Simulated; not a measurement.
# GdCu: a line through an energy map, part 2 of 2

How does the energy of GdCu (Pm-3m, No. 221; 2 atoms in the cell) vary with volume per atom, at length along [111] over the lengths across it = 0.886?

DFT PBE, scalar-relativistic, plane waves, PAW. The steps go on from the part before.

**8. The run at (24.00 Å³, 0.886)**

The input, input.yaml:

```yaml
crystal:
  lattice:
    - [3.6401883237, -0.1432668354, -0.1432668354]
    - [-0.1432668354, 3.6401883237, -0.1432668354]
    - [-0.1432668354, -0.1432668354, 3.6401883237]
  atoms:
    - { symbol: Gd, position: [0.0, 0.0, 0.0], spin: 7.67 }
    - { symbol: Cu, position: [0.5, 0.5, 0.5] }
basis:
  ecutwfc: 420
kpoints:
  mp_grid: { grid: [14, 14, 14] }
hamiltonian:
  xc: pbe
scf:
  occupations: { method: gaussian, width: 0.15 }
output:
  forces: true
  stress: true
  eigenvalues: true
  populations: true
  write_density: true
  write_potential: true
  elf: true
  volumetric_format: npy
magnetization:
  spin_polarized: true
```

Started as:

```sh
$ dft run input.yaml --threads 4 --pin off --max-ram 10240MiB --backend cpu --events-out ev --progress --plain --runs-dir out
```

Output:

```text
Warning: RAYON_NUM_THREADS=4 ignored (pool sized by the plan → 4); use --threads N
Gd: projections on atomic orbitals take those of the free atom [Kr 4d10] 4f7 5s2 5p6 5d1 6s2, of charge +0.00 (hamiltonian.pseudopotentials.projection_atoms); the dataset's partial waves leave at most 2.5e-4 of an orbital's norm unspanned inside its sphere
Engine: dft, x86_64-unknown-linux-gnu
Pseudopotentials: kind: paw
Pseudopotential: Gd, paw, valence charge 18, recommended cutoff 420 eV (normal), Gd.paw
Pseudopotential: Cu, paw, valence charge 19, recommended cutoff 420 eV (normal), Cu.paw
Functional definition: PBE
  parameter kappa = 0.804
  parameter beta = 0.06672455060314922
  exchange = pbe_x(kappa = kappa, mu = beta*pi^2/3)
  correlation = pbe_c(beta = beta)
Crystal: 2 atoms, lattice volume = 48.006 Å³
Basis set: ecut = 420 eV, 931 PW (Γ), exchange–correlation on 50×50×50 points (8 copies of the dense FFT grid, shifted against one another)
Bands: 27, of which v1, the nominal top of the filled ones, is band 19 counted from 1 (18 counted from 0)
Symmetry: 12 space group operations
Space group: R-3m (ITA 166), of the structure as read, at distance tolerance 3.6e-5 Å
Magnetic group: BNS 166.97 (UNI 1327), of the structure as read, at distance tolerance 3.6e-5 Å
k-points: 288 of 2744
Non-local potential: Gd, projectors of the file, l = 0: 3, l = 1: 2, l = 2: 2, l = 3: 3
Non-local potential: Cu, projectors of the file, l = 0: 3, l = 1: 2, l = 2: 3, l = 3: 1
PAW form: soft (Blöchl's): semilocal exchange-correlation on the pseudo side does not see the compensation charge
PAW one-centre angular grid: Gd, 590 points (default); XC on 64 Gauss nodes
PAW one-centre angular grid: Cu, 590 points (default); XC on 64 Gauss nodes
Initial density: superposition of atomic densities (chi_scale 0.1, normalization cell)
Starting moments: Σ|m| = 7.67 μB on 1 of 2 sites
Initial wavefunctions: pseudopotential atomic-orbital guess
Functional: x = pbe(κ = 0.804, μ = 0.2195149727645171), c = pbe(β = 0.06672455060314922)
SCF iter   1: F=—  HF=-15959.148540 eV  |F-HF|=—  |Δ(HF+E_count)|=         —  Δρ=1.22e-1 (↑1.22e-1 ↓1.21e-1)  dr2=2.09e1  dr2_m=7.89e-2  M=7.141 μB ∫|m|=7.181 μB  β_m=0.30  ethr=3.10e-3  ⟨swp⟩=4.2  Hψ=52490  notcnv=0
Mixer restart at iter 1: flushing history
preconditioner: auto → Kerker (q_TF=auto, 2.612 Å⁻¹)  [metal: Δε(μ)=0.004 eV  Ē_g=8.726 eV  σ=0.150 eV  W_gap=0.02  n_scr=18 (ndim 8)  ℏωp=27.8 eV  f_vac=0.000  D(μ)=3.14/eV (n_scr^D=26)]
spin=Collinear: Kerker preconditioning applied to the charge; magnetization (m = ρ↑ − ρ↓) channel mixes plain (no charge-response kernel on spin).
SCF iter   2: F=—  HF=-15958.534839 eV  |F-HF|=—  |Δ(HF+E_count)|=   6.14e-1  Δρ=5.41e-2 (↑5.08e-2 ↓5.41e-2)  dr2=2.87e0  dr2_m=7.80e-2  M=7.085 μB ∫|m|=7.090 μB  β_m=0.26  ethr=3.10e-3  ⟨swp⟩=3.1  Hψ=45572  notcnv=0  defer=244
SCF iter   3: F=—  HF=-15957.653809 eV  |F-HF|=—  |Δ(HF+E_count)|=   8.81e-1  Δρ=2.03e-2 (↑1.09e-2 ↓2.03e-2)  dr2=2.56e-1  dr2_m=6.20e-2  M=7.082 μB ∫|m|=7.092 μB  β_m=0.48  ethr=3.10e-3  ⟨swp⟩=2.5  Hψ=34930  notcnv=0  defer=306
SCF iter   4: F=—  HF=-15957.685015 eV  |F-HF|=—  |Δ(HF+E_count)|=   3.12e-2  Δρ=1.71e-2 (↑1.35e-2 ↓1.71e-2)  dr2=3.04e-1  dr2_m=1.99e-2  M=7.093 μB ∫|m|=7.103 μB  β_m=0.74  ethr=6.91e-4  ⟨swp⟩=2.5  Hψ=33843  notcnv=0  defer=295
SCF iter   5: F=—  HF=-15957.686115 eV  |F-HF|=—  |Δ(HF+E_count)|=   1.10e-3  Δρ=9.69e-3 (↑9.69e-3 ↓9.53e-3)  dr2=1.40e-1  dr2_m=2.28e-4  M=7.129 μB ∫|m|=7.139 μB  β_m=0.79  ethr=6.91e-4  ⟨swp⟩=2.4  Hψ=29208  notcnv=0  defer=289
SCF iter   6: F=—  HF=-15957.667670 eV  |F-HF|=—  |Δ(HF+E_count)|=         —  Δρ=4.25e-3 (↑4.25e-3 ↓4.01e-3)  dr2=2.39e-2  dr2_m=4.39e-5  M=7.137 μB ∫|m|=7.146 μB  β_m=0.79  ethr=3.78e-4  ⟨swp⟩=1.5  Hψ=21448  notcnv=0  defer=283
Mixer restart at iter 6: flushing history
SCF iter   7: F=—  HF=-15957.680495 eV  |F-HF|=—  |Δ(HF+E_count)|=   1.28e-2  Δρ=5.10e-3 (↑5.10e-3 ↓5.05e-3)  dr2=2.47e-2  dr2_m=4.80e-5  M=7.146 μB ∫|m|=7.155 μB  β_m=0.51  ethr=6.45e-5  ⟨swp⟩=2.0  Hψ=31637  notcnv=0  defer=283
SCF iter   8: F=—  HF=-15957.669077 eV  |F-HF|=—  |Δ(HF+E_count)|=   1.14e-2  Δρ=5.99e-4 (↑5.94e-4 ↓5.99e-4)  dr2=5.32e-4  dr2_m=2.06e-5  M=7.144 μB ∫|m|=7.154 μB  β_m=0.69  ethr=6.45e-5  ⟨swp⟩=2.0  Hψ=22975  notcnv=0  defer=276
SCF iter   9: F=—  HF=-15957.668570 eV  |F-HF|=—  |Δ(HF+E_count)|=   5.07e-4  Δρ=6.79e-4 (↑5.86e-4 ↓6.79e-4)  dr2=3.66e-4  dr2_m=3.98e-6  M=7.146 μB ∫|m|=7.155 μB  β_m=0.60  ethr=1.44e-6  ⟨swp⟩=2.0  Hψ=26124  notcnv=0  defer=277
SCF iter  10: F=—  HF=-15957.668537 eV  |F-HF|=—  |Δ(HF+E_count)|=   3.27e-5  Δρ=3.89e-4 (↑2.98e-4 ↓3.89e-4)  dr2=8.92e-5  dr2_m=8.69e-6  M=7.147 μB ∫|m|=7.156 μB  β_m=0.80  ethr=9.90e-7  ⟨swp⟩=2.0  Hψ=22870  notcnv=0  defer=277
SCF iter  11: F=—  HF=-15957.668637 eV  |F-HF|=—  |Δ(HF+E_count)|=   9.92e-5  Δρ=1.65e-4 (↑1.25e-4 ↓1.65e-4)  dr2=1.81e-5  dr2_m=1.72e-6  M=7.146 μB ∫|m|=7.155 μB  β_m=0.90  ethr=2.41e-7  ⟨swp⟩=2.0  Hψ=26333  notcnv=0  defer=276
SCF iter  12: F=—  HF=-15957.668654 eV  |F-HF|=—  |Δ(HF+E_count)|=   1.71e-5  Δρ=3.45e-5 (↑2.06e-5 ↓3.45e-5)  dr2=1.52e-6  dr2_m=1.25e-7  M=7.145 μB ∫|m|=7.154 μB  β_m=0.95  ethr=4.89e-8  ⟨swp⟩=2.0  Hψ=23932  notcnv=0  defer=275
SCF iter  13: F=—  HF=-15957.668654 eV  |F-HF|=—  |Δ(HF+E_count)|=   1.95e-7  Δρ=1.73e-5 (↑1.62e-5 ↓1.73e-5)  dr2=3.75e-7  dr2_m=2.98e-9  M=7.145 μB ∫|m|=7.154 μB  β_m=0.97  ethr=4.11e-9  ⟨swp⟩=2.0  Hψ=23444  notcnv=0  defer=275
SCF iter  14: F=—  HF=-15957.668654 eV  |F-HF|=—  |Δ(HF+E_count)|=   1.00e-8  Δρ=6.14e-6 (↑5.66e-6 ↓6.14e-6)  dr2=5.01e-8  dr2_m=7.26e-10  M=7.145 μB ∫|m|=7.154 μB  β_m=0.99  ethr=1.01e-9  ⟨swp⟩=2.0  Hψ=20926  notcnv=0  defer=275
SCF iter  15: F=-15957.668654 eV  HF=-15957.668654 eV  |F-HF|=1.21e-9  |Δ(HF+E_count)|=   5.76e-9  Δρ=1.24e-6 (↑9.52e-7 ↓1.24e-6)  dr2=1.71e-9  dr2_m=1.04e-10  M=7.145 μB ∫|m|=7.154 μB  ethr=1.35e-10  ⟨swp⟩=9.3  Hψ=96008  notcnv=0
SCF 1 converged in 15 iterations: F = -15957.668654 eV  dr2 = 1.71e-9
the search or the solves at the SCF's close seem to have found levels that the self-consistency loop had missed (the run counts 1). By its estimate they hold under 1e-12 electrons; where the run keeps them, the occupations were computed again with them
SCF converged after 15 iterations
Magnetization: 7.1449 μB (22.0725 up, 14.9275 down)
Absolute magnetization: 7.1587 μB (∫|ρ↑−ρ↓|, with the PAW one-centre terms)
Spin contamination: 0.0206 ħ² per cell (⟨S²⟩ above its minimum at these occupations)
Per-site moments (μB) at R_I (Å): [(6.943185895848524, 1.1980444265341548), (0.006494861069250205, 1.1980444265341548)]
Free energy (F): -15957.668654 eV
Harris-Foulkes:  -15957.668654 eV  (|F-HF|=1.21e-9)
Internal energy: -15957.645633 eV  (E = F + TS)
E sigma→0 (E₀):  -15957.657144 eV
Entropy (-TS):   -0.023020 eV (-11.510 meV/atom)
Fermi energy:    12.390530 eV
--- Per-component energies (eV) ---
  E_band       = -472.126891
  E_kinetic    = 698.205025
  E_local      = -7025.644858  (includes V_loc(G=0)·N_el)
  E_nonlocal   = 680.974951
  E_hartree    = 3048.304734
  E_xc         = -320.298332
  E_vxc        = -365.070869  (∫ρ·V_xc dr)
  E_paw        = -8113.483604  (= ΣΔE_a)
  E_vpaw       = -557.203094  (= ΣTr[D̂ρ^β])
  E_aug_tail   = 0.000293  (compensation charges beyond the density's cutoff)
  E_ewald      = -4925.703843
  E_smearing   = -0.023020  (= −TS)
  E_closure    = 0.000000  (closes the sum)
  Σ components = -15957.668654   (vs F -15957.668654, Δ=0.00e0)
--- Forces (eV/Å), atoms counted from 1 ---
  atom   1  Gd    -0.00000000    -0.00000000    -0.00000000
  atom   2  Cu     0.00000000     0.00000000    -0.00000000
  max |Σ_I F_I| component: 2.24e-29 eV/Å
--- Stress (GPa, compression-positive) ---
       -4.610518       2.357837       2.357837
        2.357837      -4.610518       2.357837
        2.357837       2.357837      -4.610518
  P = ⅓ Tr σ = -4.6105 GPa (-46.105 kbar)
--- Band table (eV; the first three rows and the last of 576) ---
  k-point 0 ↑: bands = ["-100.2026", "-57.6483", "-57.5291", "-57.5291", "-32.8994", "-10.1941", "-10.1485", "-10.1485", "6.2610", "7.7043", "7.7140", "7.7140", "7.7275", "7.7365", "7.7365", "7.7557", "9.1087", "9.1087", "9.5185", "9.8118", "9.8118", "12.6463", "12.6463", "16.3839", "16.5871", "16.5871", "18.0559"]
  k-point 1 ↑: bands = ["-100.2026", "-57.6483", "-57.5291", "-57.5291", "-32.8985", "-10.2007", "-10.1586", "-10.1471", "6.3407", "7.7041", "7.7126", "7.7135", "7.7264", "7.7347", "7.7363", "7.7534", "9.1290", "9.1316", "9.5268", "9.8093", "9.8139", "12.6384", "12.6562", "16.0662", "16.3029", "16.5421", "17.8627"]
  k-point 2 ↑: bands = ["-100.2026", "-57.6483", "-57.5292", "-57.5291", "-32.8959", "-10.2376", "-10.1681", "-10.1432", "6.5741", "7.7017", "7.7047", "7.7108", "7.7266", "7.7339", "7.7377", "7.7471", "9.1862", "9.1936", "9.5503", "9.8022", "9.8198", "12.6147", "12.6409", "15.4568", "15.7820", "16.5271", "17.2493"]
  k-point 287 ↓: bands = ["-100.1974", "-57.6438", "-57.5251", "-57.5251", "-29.7588", "-8.2113", "-8.2113", "-8.1707", "9.5780", "9.5822", "9.5822", "9.9809", "9.9809", "11.0934", "11.0934", "11.5810", "12.2118", "12.8456", "12.8790", "12.8790", "12.9512", "12.9615", "12.9615", "14.3909", "18.6247", "18.6247", "19.2604"]
--- Löwdin populations: 2 sites ---
  site symbol       q [e]    m [muB]
     0     Gd     18.1265     7.1596
     1     Cu     18.6955    -0.0179
  spilling = 0.004811 (of n_electrons = 37.000000)
```

Wall time 39 s (4 threads of Intel Xeon at 2.70GHz, shared host); peak memory 0.86 GiB.

By site:

```tsv
atom	moment in the atom's sphere (μB)	Löwdin electrons
Gd1	6.94	18.13
Cu2	0.01	18.70
```

The Löwdin counts miss 0.18 of the 37 electrons, which the atomic orbitals do not span, so they are no charges.

Axes a, b and c in the maps are those of this run's conventional cell (a, b, c = 5.351, 5.351, 5.809 Å).

Density in a lattice plane of the grid's cell (edges 5.35 and 5.81 Å, at 0.000 of the third edge), which holds Gd and Cu.

Ten even steps from ' ' (0.08 e/Å³) to '@' (55.62 e/Å³):
```
....                                      ..
                                            
                                            
                                            
                                            
                                            
                                            
                                            
++--..                                  ..--
@@##..                                  ..##
++--..                                  ..--
                                            
                                            
                                            
                                            
                                            
                                            
                                            
....                                      ..
::::..                                  ..::
```
Columns run along the first of these edges and rows up along the second, over one cell in 22 and 20 even steps from the bottom left corner. Atoms in the plane (fractional): Gd at (0.00, 0.00), Cu at (0.00, 0.50).

ELF in the same plane.

Ten even steps from ' ' (0.07) to '@' (0.89):
```
++##@@%%++..  ..--------------..  ..++%%@@##
@@@@%%**::    ::--------------::    ::**%%@@
##**++::    ..::--------------::..    ::++**
::....    ..::::::::::::::::::::::..    ....
........::::::::::..........::::::::::......
..::::::------::......  ......::------::::::
........::----::....      ....::----::......
::::......::--::..          ..::--::......::
##++::....::----..          ..----::....::++
@@%%==....::----::          ::----::....==%%
##++::....::----..          ..----::....::++
::::......::--::..          ..::--::......::
........::----::....      ....::----::......
..::::::------::......  ......::------::::::
........::::::::::..........::::::::::......
::....    ..::::::::::::::::::::::..    ....
##**++::    ..::--------------::..    ::++**
@@@@%%**::    ::--------------::    ::**%%@@
++##@@%%++..  ..--------------..  ..++%%@@##
  ==%%@@**..  ..--==========--..  ..**@@%%==
```
Columns run along the first of these edges and rows up along the second, over one cell in 22 and 20 even steps from the bottom left corner. Atoms in the plane (fractional): Gd at (0.00, 0.00), Cu at (0.00, 0.50).

Both are smooth fields of the valence electrons: close to the nuclei they are not physical.

Spin density (up less down) in a lattice plane of the grid's cell (edges 5.35 and 5.81 Å, at 0.000 of the third edge), which holds Gd and Cu.

Values in e/Å³, 12 rows by 12 columns:
```
 4.80  1.65  0.10  0.01  0.01  0.00  0.00  0.00  0.01  0.01  0.10  1.65
 0.11  0.06  0.02  0.01  0.01  0.00  0.00  0.00  0.01  0.01  0.02  0.06
 0.01  0.01  0.01  0.01  0.01  0.01  0.01  0.01  0.01  0.01  0.01  0.01
 0.00  0.00  0.00  0.00  0.01  0.01  0.01  0.01  0.01  0.00  0.00  0.00
 0.00  0.00  0.00  0.00  0.01  0.01  0.01  0.01  0.01  0.00  0.00  0.00
 0.02  0.00  0.00  0.00  0.01  0.01  0.01  0.01  0.01  0.00  0.00  0.00
 0.00  0.00  0.00  0.00  0.01  0.01  0.01  0.01  0.01  0.00  0.00  0.00
 0.00  0.00  0.00  0.00  0.01  0.01  0.01  0.01  0.01  0.00  0.00  0.00
 0.01  0.01  0.01  0.01  0.01  0.01  0.01  0.01  0.01  0.01  0.01  0.01
 0.11  0.06  0.02  0.01  0.01  0.00  0.00  0.00  0.01  0.01  0.02  0.06
 4.80  1.65  0.10  0.01  0.01  0.00  0.00  0.00  0.01  0.01  0.10  1.65
15.29  5.70  0.27  0.02  0.01  0.00  0.00  0.00  0.01  0.02  0.27  5.70
```
Columns run along the first of these edges and rows up along the second, over one cell in 12 and 12 even steps from the bottom left corner. Atoms in the plane (fractional): Gd at (0.00, 0.00), Cu at (0.00, 0.50).

That is 82 meV/atom from the zero.

**9. Changed: mp_grid.grid [5, 5, 5], accuracy low, ecutwfc left out**

The input, input.yaml:

```yaml
crystal:
  lattice:
    - [3.6401883237, -0.1432668354, -0.1432668354]
    - [-0.1432668354, 3.6401883237, -0.1432668354]
    - [-0.1432668354, -0.1432668354, 3.6401883237]
  atoms:
    - { symbol: Gd, position: [0.0, 0.0, 0.0], spin: 7.67 }
    - { symbol: Cu, position: [0.5, 0.5, 0.5] }
kpoints:
  mp_grid: { grid: [5, 5, 5] }
hamiltonian:
  xc: pbe
scf:
  occupations: { method: gaussian, width: 0.15 }
output:
  forces: true
  eigenvalues: true
  stress: true
magnetization:
  spin_polarized: true
accuracy: low
```

Started as:

```sh
$ dft run input.yaml --threads 4 --pin off --max-ram 10240MiB --backend cpu --events-out ev --progress --plain --runs-dir out
```

Output, cut to the lines that bear on the results:

```text
Warning: RAYON_NUM_THREADS=4 ignored (pool sized by the plan → 4); use --threads N
[...]
Pseudopotentials: kind: paw
Pseudopotential: Gd, paw, valence charge 18, recommended cutoff 420 eV (normal), Gd.paw
Pseudopotential: Cu, paw, valence charge 19, recommended cutoff 420 eV (normal), Cu.paw
Functional definition: PBE
[...]
Crystal: 2 atoms, lattice volume = 48.006 Å³
Basis set: ecut = 420 eV, 931 PW (Γ), exchange–correlation on 50×50×50 points (8 copies of the dense FFT grid, shifted against one another)
Bands: 27, of which v1, the nominal top of the filled ones, is band 19 counted from 1 (18 counted from 0)
Symmetry: 12 space group operations
Space group: R-3m (ITA 166), of the structure as read, at distance tolerance 3.6e-5 Å
Magnetic group: BNS 166.97 (UNI 1327), of the structure as read, at distance tolerance 3.6e-5 Å
k-points: 19 of 125
[...]
Starting moments: Σ|m| = 7.67 μB on 1 of 2 sites
[...]
SCF converged after 14 iterations
Magnetization: 7.0783 μB (22.0392 up, 14.9608 down)
Absolute magnetization: 7.1117 μB (∫|ρ↑−ρ↓|, with the PAW one-centre terms)
Spin contamination: 0.0218 ħ² per cell (⟨S²⟩ above its minimum at these occupations)
Per-site moments (μB) at R_I (Å): [(6.929708856592208, 1.1980444265341548), (-0.011386300176757944, 1.1980444265341548)]
Free energy (F): -15957.693468 eV
[...]
E sigma→0 (E₀):  -15957.684455 eV
Entropy (-TS):   -0.018026 eV (-9.013 meV/atom)
Fermi energy:    12.416648 eV
[...]
--- Forces (eV/Å), atoms counted from 1 ---
  atom   1  Gd    -0.00000000     0.00000000    -0.00000000
  atom   2  Cu     0.00000000    -0.00000000     0.00000000
[...]
--- Stress (GPa, compression-positive) ---
       -4.640301       2.263662       2.263662
        2.263662      -4.640301       2.263662
        2.263662       2.263662      -4.640301
  P = ⅓ Tr σ = -4.6403 GPa (-46.403 kbar)
--- Band table (eV; the first three rows and the last of 38) ---
[... band rows left out ...]
[...]
```

Wall time 3.4 s (4 threads of Intel Xeon at 2.70GHz, shared host); peak memory 0.42 GiB.

```tsv
run	ending	energy change	pressure (GPa)	gap (eV)	abs. moment (μB)	force (eV/Å)	cycles	time
step 8	converged	0	-4.6	0.00	7.16	0.00	15	39 s
variant	converged	-12.4 meV/atom	-4.6	0.00	7.11	0.00	14	3.4 s
```

Changing the k-point mesh and accuracy level moves the energy by -12.4 meV/atom. The variant is not converged in its settings.

**10. The run at (25.16 Å³, 0.886)**

Changes to input.yaml since step 8:

```diff
@@ -2,5 +2,5 @@
   lattice:
-    - [3.6401883237, -0.1432668354, -0.1432668354]
-    - [-0.1432668354, 3.6401883237, -0.1432668354]
-    - [-0.1432668354, -0.1432668354, 3.6401883237]
+    - [3.6977124507, -0.1455308115, -0.1455308115]
+    - [-0.1455308115, 3.6977124507, -0.1455308115]
+    - [-0.1455308115, -0.1455308115, 3.6977124507]
   atoms:
```

Started as:

```sh
$ dft run input.yaml --threads 4 --pin off --max-ram 10240MiB --backend cpu --events-out ev --progress --plain --runs-dir out
```

Output, cut to the lines that bear on the results:

```text
Warning: RAYON_NUM_THREADS=4 ignored (pool sized by the plan → 4); use --threads N
Gd: projections on atomic orbitals take those of the free atom [Kr 4d10] 4f7 5s2 5p6 5d1 6s2, of charge +0.00 (hamiltonian.pseudopotentials.projection_atoms); the dataset's partial waves leave at most 2.5e-4 of an orbital's norm unspanned inside its sphere
[...]
Pseudopotentials: kind: paw
Pseudopotential: Gd, paw, valence charge 18, recommended cutoff 420 eV (normal), Gd.paw
Pseudopotential: Cu, paw, valence charge 19, recommended cutoff 420 eV (normal), Cu.paw
Functional definition: PBE
[...]
Crystal: 2 atoms, lattice volume = 50.318 Å³
Basis set: ecut = 420 eV, 955 PW (Γ), exchange–correlation on 50×50×50 points (8 copies of the dense FFT grid, shifted against one another)
Bands: 27, of which v1, the nominal top of the filled ones, is band 19 counted from 1 (18 counted from 0)
Symmetry: 12 space group operations
[...]
Absolute magnetization: 7.1512 μB (∫|ρ↑−ρ↓|, with the PAW one-centre terms)
Spin contamination: 0.0216 ħ² per cell (⟨S²⟩ above its minimum at these occupations)
Per-site moments (μB) at R_I (Å): [(6.939887556044881, 1.2169765404272375), (0.0042463820094611054, 1.2169765404272375)]
Free energy (F): -15957.589168 eV
[...]
E sigma→0 (E₀):  -15957.577059 eV
Entropy (-TS):   -0.024218 eV (-12.109 meV/atom)
Fermi energy:    11.706538 eV
[...]
--- Forces (eV/Å), atoms counted from 1 ---
  atom   1  Gd     0.00000000     0.00000000     0.00000000
  atom   2  Cu    -0.00000000    -0.00000000     0.00000000
[...]
--- Stress (GPa, compression-positive) ---
       -6.322810       2.009751       2.009751
        2.009751      -6.322810       2.009751
        2.009751       2.009751      -6.322810
  P = ⅓ Tr σ = -6.3228 GPa (-63.228 kbar)
--- Band table (eV; the first three rows and the last of 576) ---
[... band rows left out ...]
[...]
--- Löwdin populations: 2 sites ---
  site symbol       q [e]    m [muB]
     0     Gd     18.0866     7.1518
     1     Cu     18.7276    -0.0211
  spilling = 0.005021 (of n_electrons = 37.000000)
```

Wall time 43 s (4 threads of Intel Xeon at 2.70GHz, shared host); peak memory 0.88 GiB.

Energy on the map's scale: 122 meV/atom.

**11. Results**

The summary covers parts 1 to 2.

```
volume per atom (Å³)  step  energy (meV/atom)  slope (meV/atom per Å³)  pressure (GPa)  magnetic moment (μB per cell)  absolute magnetic moment (μB per cell)
               18.22     3                214                     −104            16.7                          7.220                                   7.223
               19.38     4                119                      −61             9.8                          7.205                                   7.210
               20.53     5                 68                      −29             4.6                          7.188                                   7.195
               21.69     6                 50                       −4             0.7                          7.171                                   7.180
               22.85     7                 56                       15            −2.3                          7.157                                   7.168
               24.00     8                 82                       29            −4.6                          7.145                                   7.159
               25.16    10                122                       39            −6.3                          7.135                                   7.151
```

Energies count from the relaxed crystal. Slopes come from the forces (and the stress, where the cell changes), not from differences of energies.

```tsv
run	outcome
step 9, run with mp_grid.grid [5, 5, 5], accuracy low, ecutwfc left out (against step 8)	-12.4 meV/atom
```

What this shows: Along the line the energy is lowest at 21.69 Å³, 50 meV/atom from the zero. A fit to energies and slopes at the lowest point and its two neighbours puts the minimum at 21.920 Å³, with a curvature of about 18 meV/atom per (Å³)². V·d²E/dV² there is about 62 GPa, a bulk modulus under this line's constraint. The highest point computed, at 18.22 Å³, lies 164 meV/atom above the lowest. This is one cut through a surface in two coordinates; the map's lowest point lies off it. Spin-orbit coupling is left out for Gd.
